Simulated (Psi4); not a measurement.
# InH2I (SMILES [H][In]([H])[I]) at BP86/def2-TZVPD (core potential, sweep point 4)

Aim: the vertical ionisation energy of InH2I at BP86/def2-TZVPD (core potential, sweep point 4), from 2 runs. 

The calculation is run with Psi4 1.11.

4 further runs of the same task are left out: 4 set aside as unsound or not needed.

## (1) Starting point

InH2I: 4 atoms, total charge 0, spin state singlet. SMILES: `[H][In]([H])[I]`. The shape comes from GFN2-xTB, which is rough for such elements, and wasn't checked as a minimum.

Bond lengths: In1–I4 2.672 Å, In1–H2 1.709 Å, In1–H3 1.710 Å. Angles: H2–In1–I4 119.9°, H3–In1–I4 119.8°, H2–In1–H3 120.2°.

## (2) A single-point energy at BP86/def2-TZVPD (core potential, sweep point 4)

calc.py

```python
import psi4

psi4.set_memory(1600000000)
psi4.set_num_threads(1)
psi4.core.set_output_file('psi4.out', False)

mol = psi4.geometry("""
In     0.125040     0.207330    -0.001420
H      1.833750     0.177730     0.010550
H     -0.710450     1.699270    -0.020740
I     -1.248340    -2.084330     0.011610
units angstrom
symmetry c1
""")

psi4.set_options({
    'basis': 'def2-TZVPD',
    'puream': True,
    'scf_type': 'pk',
    'dft_radial_points': 50,
    'dft_spherical_points': 194,
})

e = psi4.energy('bp86', molecule=mol)
print(f'bp86 energy: {e:.10f} Eh')
for k, v in sorted(psi4.core.scalar_variables().items()):
    print(f'{k:45s} {v:18.10f}')
```

Run with:

```console
$ python calc.py
```

psi4.out (excerpt; [...] marks lines left out):

```text
[...]
    !!!  WARNING: ECP capability is in beta. Please check occupations closely.  !!!
[...]
  Running in c1 symmetry.
[...]
  Nuclear repulsion =  124.086351356355280
[...]
  Multiplicity = 1
[...]
  Nalpha       = 24
  Nbeta        = 24
[...]
    Number of basis functions: 133
[...]
   @RKS iter   1:  -488.53480405105120   -2.03076e+00   9.71493e-03 ADIIS/DIIS
[...]
   @RKS iter  11:  -489.32838489979019   -1.09463e-08   1.73629e-07 DIIS
[...]
    Orbital Energies [Eh]
    ---------------------
    Doubly Occupied:
       1A     -6.607348     2A     -4.671365     3A     -4.665579
       4A     -4.663762     5A     -4.512016     6A     -2.958269
       7A     -2.949134     8A     -2.945865     9A     -1.808731
      10A     -1.807201    11A     -1.805748    12A     -1.800962
      13A     -1.800694    14A     -0.723936    15A     -0.717526
      16A     -0.715660    17A     -0.715593    18A     -0.714422
      19A     -0.627226    20A     -0.406195    21A     -0.286471
      22A     -0.283377    23A     -0.248976    24A     -0.235767
[...]
  @RKS Final Energy:  -489.32838489979019
   => Energetics <=
    Nuclear Repulsion Energy =            124.0863513563552800
    One-Electron Energy =               -1101.5922484514462667
    Two-Electron Energy =                 528.0844200217835578
    DFT Exchange-Correlation Energy =     -39.9069078264827652
    Empirical Dispersion Energy =           0.0000000000000000
    VV10 Nonlocal Energy =                  0.0000000000000000
    Total Energy =                       -489.3283848997901941
[...]
 Multipole Moments:
 ------------------------------------------------------------------------------------
     Multipole            Electronic (a.u.)      Nuclear  (a.u.)        Total (a.u.)
 ------------------------------------------------------------------------------------
 L = 1.  Multiply by 2.5417464519 to convert [e a0] to [Debye]
 Dipole X            :         -0.9615092            1.2782014            0.3166923
 Dipole Y            :         -1.6149421            2.1408115            0.5258695
 Dipole Z            :          0.0074254           -0.0107111           -0.0032857
 Magnitude           :                                                    0.6138758
[...]
```

On the terminal:

```text
bp86 energy: -489.3283848998 Eh
CURRENT ENERGY                                   -489.3283848998
CURRENT REFERENCE ENERGY                         -489.3283848998
DD SOLVATION ENERGY                                 0.0000000000
DFT FUNCTIONAL TOTAL ENERGY                      -489.3283848998
DFT TOTAL ENERGY                                 -489.3283848998
DFT VV10 ENERGY                                     0.0000000000
DFT XC ENERGY                                     -39.9069078265
GRID ELECTRONS ALPHA                               24.0000506177
GRID ELECTRONS BETA                                24.0000506177
GRID ELECTRONS TOTAL                               48.0001012355
NUCLEAR REPULSION ENERGY                          124.0863513564
ONE-ELECTRON ENERGY                             -1101.5922484514
PCM POLARIZATION ENERGY                             0.0000000000
PE ENERGY                                           0.0000000000
SCF ITERATION ENERGY                             -489.3283848998
SCF ITERATIONS                                     11.0000000000
SCF TOTAL ENERGY                                 -489.3283848998
TWO-ELECTRON ENERGY                               528.0844200218
XC GRID RADIAL POINTS                              50.0000000000
XC GRID SPHERICAL POINTS                          194.0000000000
XC GRID TOTAL POINTS                            38157.0000000000
```

Run time: 13 s. Hardware: 1 thread of Intel Xeon Platinum 8259CL at 2.50GHz (Skylake/Cascade Lake), shared host; peak memory 0.86 GiB.

## (3) The doublet cation

h2iin.py

```python
import psi4

psi4.set_memory('1600 MB')
psi4.set_num_threads(1)
psi4.core.set_output_file('h2iin.out', False)

m = psi4.geometry("""
1 2
In     0.125040     0.207330    -0.001420
H      1.833750     0.177730     0.010550
H     -0.710450     1.699270    -0.020740
I     -1.248340    -2.084330     0.011610
symmetry c1
""")

psi4.set_options({
    'basis': 'def2-TZVPD',
    'reference': 'uks',
    'puream': True,
    'scf_type': 'pk',
    'dft_radial_points': 50,
    'dft_spherical_points': 194,
    'maxiter': 150,
})

result = psi4.energy('bp86', molecule=m)
print('E =', round(result, 9))
```

Run with:

```console
$ python h2iin.py
```

h2iin.out (excerpt; [...] marks lines left out):

```text
[...]
    !!!  WARNING: ECP capability is in beta. Please check occupations closely.  !!!
[...]
  Running in c1 symmetry.
[...]
  Nuclear repulsion =  124.086351356355280
[...]
  Multiplicity = 2
[...]
  Nalpha       = 24
  Nbeta        = 23
[...]
    Number of basis functions: 133
[...]
   @UKS iter   1:  -488.13791298723640   -1.63387e+00   9.59392e-03 DIIS/ADIIS
[...]
   @UKS iter  12:  -488.98482141901218   -1.58494e-07   3.78986e-07 DIIS
[...]
   @S^2 Observed:                7.533015423E-01
[...]
    Orbital Energies [Eh]
    ---------------------
    Alpha Occupied:
       1A     -6.861622     2A     -4.927531     3A     -4.921154
       4A     -4.914702     5A     -4.726115     6A     -3.170290
       7A     -3.163789     8A     -3.161089     9A     -2.065284
      10A     -2.064392    11A     -2.059060    12A     -2.053680
      13A     -2.052939    14A     -0.937552    15A     -0.931511
      16A     -0.931490    17A     -0.929470    18A     -0.926934
      19A     -0.872181    20A     -0.617635    21A     -0.509605
      22A     -0.506217    23A     -0.478990    24A     -0.473730
    Alpha Virtual:
      25A     -0.291826    26A     -0.285301    27A     -0.177027
[...]
  @UKS Final Energy:  -488.98482141901218
   => Energetics <=
    Nuclear Repulsion Energy =            124.0863513563552800
    One-Electron Energy =               -1090.4988613039079155
    Two-Electron Energy =                 517.0579465568257547
    DFT Exchange-Correlation Energy =     -39.6302580282853398
    Empirical Dispersion Energy =           0.0000000000000000
    VV10 Nonlocal Energy =                  0.0000000000000000
    Total Energy =                       -488.9848214190121780
[...]
 Multipole Moments:
 ------------------------------------------------------------------------------------
     Multipole            Electronic (a.u.)      Nuclear  (a.u.)        Total (a.u.)
 ------------------------------------------------------------------------------------
 L = 1.  Multiply by 2.5417464519 to convert [e a0] to [Debye]
 Dipole X            :         -0.8978443            1.2782014            0.3803571
 Dipole Y            :         -1.5063564            2.1408115            0.6344551
 Dipole Z            :          0.0069490           -0.0107111           -0.0037621
 Magnitude           :                                                    0.7397425
[...]
```

Standard output:

```text
E = -488.984821419
```

Run time: 15 s. Hardware: 1 thread of Intel Xeon Platinum 8259CL at 2.50GHz (Skylake/Cascade Lake), shared host; peak memory 0.86 GiB.

## (4) Summary of results

Level: BP86/def2-TZVPD (core potential, sweep point 4).

```
                                          quantity          value
                       singlet InH2I: total energy  -489.32838 Eh
                      singlet InH2I: dipole moment         1.56 D
                        singlet InH2I: HOMO energy       -6.42 eV
                        singlet InH2I: LUMO energy       -2.88 eV
                      singlet InH2I: HOMO–LUMO gap        3.53 eV
                      doublet cation: total energy  -488.98482 Eh
doublet cation: HOMO energy (highest over α and β)      -12.70 eV
 doublet cation: LUMO energy (lowest over α and β)      -12.23 eV
                              doublet cation: ⟨S²⟩          0.753
vertical ionisation energy (to the doublet cation)       9.349 eV
```

**Reading.** Removing an electron at fixed nuclei costs 9.35 eV (216 kcal/mol). −ε(HOMO) before ionisation, 6.42 eV, is 2.93 eV below this ionisation energy.
